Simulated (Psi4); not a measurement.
**SiH3Br (SMILES [SiH3]Br) at HF/3-21G**

What is the vertical ionisation energy of SiH3Br at HF/3-21G? 

Program for the calculation: Psi4 1.11.

**1. The molecule**

SiH3Br has 5 atoms, charge 0, and is taken as a singlet. As SMILES, `[SiH3]Br`. Geometry: relaxed at PBE0-D4/def2-TZVP.

Bond lengths: Si1–Br2 2.219 Å, Si1–H3 1.481 Å, Si1–H4 1.481 Å, Si1–H5 1.481 Å. Angles: Br2–Si1–H3 108.4°, Br2–Si1–H4 108.4°, Br2–Si1–H5 108.4°, H3–Si1–H4 110.5°, H3–Si1–H5 110.5°, H4–Si1–H5 110.5°.

**2. Energy and gradient at HF/3-21G**

Input file calc.inp:

```
memory 2200 mb

molecule mol {
  0 1
  Si
  Br 1 2.219274
  H 1 1.480573 2 108.39399
  H 1 1.480568 3 110.52685 2 118.65793
  H 1 1.480568 4 110.52754 3 -122.68346
  symmetry c1
}

set globals {
  basis         3-21G
  puream        true
  e_convergence 1e-09
  d_convergence 1e-08
  scf_type      pk
}

e, wfn = gradient('scf', return_wfn=True)
oeprop(wfn, 'LOWDIN_CHARGES', 'WIBERG_LOWDIN_INDICES', 'MULLIKEN_CHARGES')
print_variables()
```

The run is started by

```console
$ psi4 -n 1 calc.inp calc.out
```

calc.out:

```text
[...]
  Running in c1 symmetry.
[...]
  Nuclear repulsion =  150.830256526786201
[...]
  Multiplicity = 1
[...]
  Nalpha       = 26
  Nbeta        = 26
[...]
    Number of basis functions: 41
[...]
   @RHF iter   1: -2849.12490280778547   -1.80468e+00   9.01302e-03 DIIS/ADIIS
[...]
   @RHF iter   9: -2849.19724788727899   -1.36424e-12   3.12663e-09 DIIS
[...]
    Orbital Energies [Eh]
    ---------------------
    Doubly Occupied:
       1A   -486.763671     2A    -68.342067     3A    -64.772765
       4A    -57.960669     5A    -57.959246     6A    -57.959246
       7A     -9.769240     8A     -7.349960     9A     -7.341178
      10A     -7.341178    11A     -6.157357    12A     -4.253672
      13A     -4.251917    14A     -4.251917    15A     -3.078137
      16A     -3.074761    17A     -3.074761    18A     -3.065708
      19A     -3.065708    20A     -1.015366    21A     -0.744938
      22A     -0.527122    23A     -0.527121    24A     -0.476138
      25A     -0.408181    26A     -0.408181
[...]
  @RHF Final Energy: -2849.19724788727899
   => Energetics <=
    Nuclear Repulsion Energy =            150.8302565267862008
    One-Electron Energy =               -4272.1745974415453020
    Two-Electron Energy =                1272.1470930274808779
    Total Energy =                      -2849.1972478872785359
[...]
 Multipole Moments:
 ------------------------------------------------------------------------------------
     Multipole            Electronic (a.u.)      Nuclear  (a.u.)        Total (a.u.)
 ------------------------------------------------------------------------------------
 L = 1.  Multiply by 2.5417464519 to convert [e a0] to [Debye]
 Dipole X            :          0.0000019           -0.0000014            0.0000005
 Dipole Y            :         -0.0000119            0.0000071           -0.0000048
 Dipole Z            :         10.2862278          -11.1759563           -0.8897285
 Magnitude           :                                                    0.8897285
[...]
  -Total Gradient:
     Atom            X                  Y                   Z
    ------   -----------------  -----------------  -----------------
       1        0.000000085317    -0.000001786490     0.033085010684
       2       -0.000000113134    -0.000000344534    -0.036218353301
       3        0.000000058394     0.001359342410     0.001043597684
       4       -0.001176172306    -0.000678648470     0.001044983056
       5        0.001176141729    -0.000678562915     0.001044761817
[...]
  Mulliken Charges: (a.u.)
   Center  Symbol    Alpha    Beta     Spin     Total
       1    SI     6.58415  6.58415  0.00000  0.83169
       2    BR    17.67296 17.67296  0.00000 -0.34593
       3     H     0.58096  0.58096  0.00000 -0.16192
       4     H     0.58096  0.58096  0.00000 -0.16192
       5     H     0.58096  0.58096  0.00000 -0.16192
   Total alpha = 26.00000, Total beta = 26.00000, Total charge = -0.00000
  Lowdin Charges: (a.u.)
   Center  Symbol    Alpha    Beta     Spin     Total
       1    SI     6.75251  6.75251  0.00000  0.49498
[...]
```

Run time: 1.6 s. Hardware: 1 thread of Intel Xeon 6975P-C (Granite Rapids), shared host; peak memory 0.2 GiB.

**3. The doublet cation**

Input file brh3si.py:

```python
import psi4

psi4.set_memory(2200000000)
psi4.set_num_threads(1)
psi4.set_output_file('brh3si.out', False)

m = psi4.geometry("""
1 2
Si    -0.147420     0.056100    -0.043220
Br     1.853020    -0.705130     0.543250
H     -1.064550    -0.105170     1.107850
H     -0.625550    -0.731350    -1.202270
H     -0.015510     1.485560    -0.405610
symmetry c1
no_reorient
no_com
""")

psi4.set_options({
    'basis': '3-21G',
    'reference': 'uhf',
    'puream': True,
    'e_convergence': 1e-09,
    'd_convergence': 1e-08,
    'scf_type': 'pk',
    'maxiter': 100,
})

e_tot, wfn = psi4.gradient("scf", molecule=m, return_wfn=True)
psi4.oeprop(wfn, "QUADRUPOLE", "DIPOLE", "MAYER_INDICES", title="SCF")
print('gradient / Eh bohr^-1')
print(e_tot.np.round(6))
print(f'energy = {wfn.energy():.10f} Eh')
```

The run is started by

```console
$ python brh3si.py
```

brh3si.out:

```text
[...]
  Running in c1 symmetry.
[...]
  Nuclear repulsion =  150.830234135502508
[...]
  Multiplicity = 2
[...]
  Nalpha       = 26
  Nbeta        = 25
[...]
    Number of basis functions: 41
[...]
   @UHF iter   1: -2848.71014248951951   -1.38992e+00   8.60208e-03 ADIIS/DIIS
[...]
   @UHF iter  16: -2848.82757681092517   -3.63798e-12   9.02834e-09 DIIS
[...]
   @S^2 Observed:                7.536321174E-01
[...]
    Orbital Energies [Eh]
    ---------------------
    Alpha Occupied:
       1A   -487.125053     2A    -68.553039     3A    -65.132336
       4A    -58.325135     5A    -58.318769     6A    -58.317348
       7A    -10.130286     8A     -7.718581     9A     -7.703145
      10A     -7.694916    11A     -6.372572    12A     -4.468337
      13A     -4.466184    14A     -4.466037    15A     -3.440611
      16A     -3.438990    17A     -3.430928    18A     -3.422040
      19A     -3.421046    20A     -1.374484    21A     -0.974388
      22A     -0.813585    23A     -0.770047    24A     -0.768669
      25A     -0.711387    26A     -0.691098
    Alpha Virtual:
[...]
  @UHF Final Energy: -2848.82757681092517
   => Energetics <=
    Nuclear Repulsion Energy =            150.8302341355025078
    One-Electron Energy =               -4256.2906476007265155
    Two-Electron Energy =                1256.6328366542984440
    Total Energy =                      -2848.8275768109251658
  UHF NO Occupations:
  HONO-2 :   24  A 1.9993233
  HONO-1 :   25  A 1.9990505
[...]
  -Total Gradient:
     Atom            X                  Y                   Z
    ------   -----------------  -----------------  -----------------
       1        0.090044458505    -0.036548446425     0.033667118741
       2       -0.062992411233     0.024676464560    -0.020718829841
       3       -0.010143670345     0.004383004994    -0.004582827570
       4       -0.008630388118     0.002920016350    -0.004476610498
       5       -0.008277988875     0.004568960525    -0.003888850670
[...]
 Multipole Moments:
 ------------------------------------------------------------------------------------
     Multipole            Electronic (a.u.)      Nuclear  (a.u.)        Total (a.u.)
 ------------------------------------------------------------------------------------
 L = 1.  Multiply by 2.5417464519 to convert [e a0] to [Debye]
 Dipole X            :       -113.9193991          115.4362069            1.5168079
 Dipole Y            :         43.3319684          -43.9268917           -0.5949233
 Dipole Z            :        -33.3408272           33.8424249            0.5015977
 Magnitude           :                                                    1.7047698
 L = 2.  Multiply by 1.3450342976 to convert [e a0^2] to [Debye ang]
 Quadrupole XX       :       -452.1156977          435.6984294          -16.4172684
 Quadrupole XY       :        159.4769018         -161.7730568           -2.2961550
[...]
```

On the terminal:

```text
gradient / Eh bohr^-1
[[ 0.090044 -0.036548  0.033667]
 [-0.062992  0.024676 -0.020719]
 [-0.010144  0.004383 -0.004583]
 [-0.00863   0.00292  -0.004477]
 [-0.008278  0.004569 -0.003889]]
energy = -2848.8275768109 Eh
```

Run time: 1.6 s. Hardware: 1 thread of Intel Xeon 6975P-C (Granite Rapids), shared host; peak memory 0.2 GiB.

**4. Summary of results**

At HF/3-21G:

| quantity | value |
| --- | --- |
| singlet SiH3Br: total energy | -2849.19725 Eh |
| singlet SiH3Br: dipole moment | 2.26 D |
| singlet SiH3Br: HOMO energy | -11.11 eV |
| singlet SiH3Br: LUMO energy | 3.03 eV |
| singlet SiH3Br: HOMO–LUMO gap | 14.13 eV |
| singlet SiH3Br: largest force on an atom | 1.862 eV/Å |
| doublet cation: total energy | -2848.82758 Eh |
| doublet cation: HOMO energy (highest over α and β) | -18.38 eV |
| doublet cation: LUMO energy (lowest over α and β) | -9.05 eV |
| doublet cation: ⟨S²⟩ | 0.754 |
| doublet cation: largest force on an atom | 5.289 eV/Å |
| vertical ionisation energy (to the doublet cation) | 10.059 eV |

The vertical ionisation energy comes to 10.06 eV (232 kcal/mol). The largest force (singlet SiH3Br) is 1.86 eV/Å: the shape isn't a stationary point for this species at this level. The negative HOMO energy of the first species, 11.11 eV, lies 1.05 eV above that difference.
